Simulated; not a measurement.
# BaGe3: the cost of one run

Method: DFT PBE, scalar-relativistic, plane waves, PAW.

## 1. The starting structure

Symmetry: P6/mmm, No. 191, hexagonal system. Conventional cell: a = 4.749 Å, b = 4.749 Å, c = 5.013 Å, α = 90.00°, β = 90.00°, γ = 120.00°. Around Ba (site symmetry 6/mmm) lie 8 Ge at 2.51 to 2.74 Å. Around Ge (site symmetry 6/mmm) lie 2 Ba at 2.51 Å. Ge (site symmetry -6m2) has 3 Ba at 2.74 Å and 3 Ge at 2.74 Å as nearest neighbours.

Coordinates:

```cif
data_structure
_symmetry_space_group_name_H-M 'P 1'
_symmetry_Int_Tables_number 1
_cell_length_a 4.7495
_cell_length_b 4.7495
_cell_length_c 5.0126
_cell_angle_alpha 90.000
_cell_angle_beta 90.000
_cell_angle_gamma 120.000
_cell_volume 97.92
loop_
_atom_site_label
_atom_site_type_symbol
_atom_site_fract_x
_atom_site_fract_y
_atom_site_fract_z
_atom_site_occupancy
Ba1 Ba 0.00000 0.00000 0.00000 1
Ge1 Ge 0.00000 0.00000 0.50000 1
Ge2 Ge 0.33333 0.66667 0.00000 1
Ge3 Ge 0.66667 0.33333 0.00000 1
```

A structure generator made this guess: species swapped into a database cell of Li3N (P6/mmm, No. 191), with Ge on the Li sites and Ba on the N sites. Lengths come from tabulated atomic sizes and are only a guess.

## 2. The guess as it stands, on a coarse mesh

Contents of input.yaml:

```yaml
crystal:
  lattice:
    - [4.74949355, 0.0, 0.0]
    - [-2.37474677, 4.11318207, 0.0]
    - [0.0, 0.0, 5.0125972]
  atoms:
    - { symbol: Ba, position: [0.0, 0.0, 0.0] }
    - { symbol: Ge, position: [0.0, 0.0, 0.5] }
    - { symbol: Ge, position: [0.33333333, 0.66666667, 0.0] }
    - { symbol: Ge, position: [0.66666667, 0.33333333, 0.0] }
basis:
  ecutwfc: 420
kpoints:
  mp_grid: { grid: [6, 6, 4] }
hamiltonian:
  xc: pbe
scf:
  occupations: { method: gaussian, width: 0.1 }
  lower_state_search: "off"
output:
  forces: true
  stress: true
  eigenvalues: true
```

Started as:

```console
dft run input.yaml --threads 1 --pin off --max-ram 2048MiB --backend cpu --events-out ev --progress --plain --runs-dir out
```

What time and memory should one allow on 1 thread of Intel Xeon 6975P-C (Granite Rapids), shared host?

About 2.4 s, with a peak of 0.44 GiB.
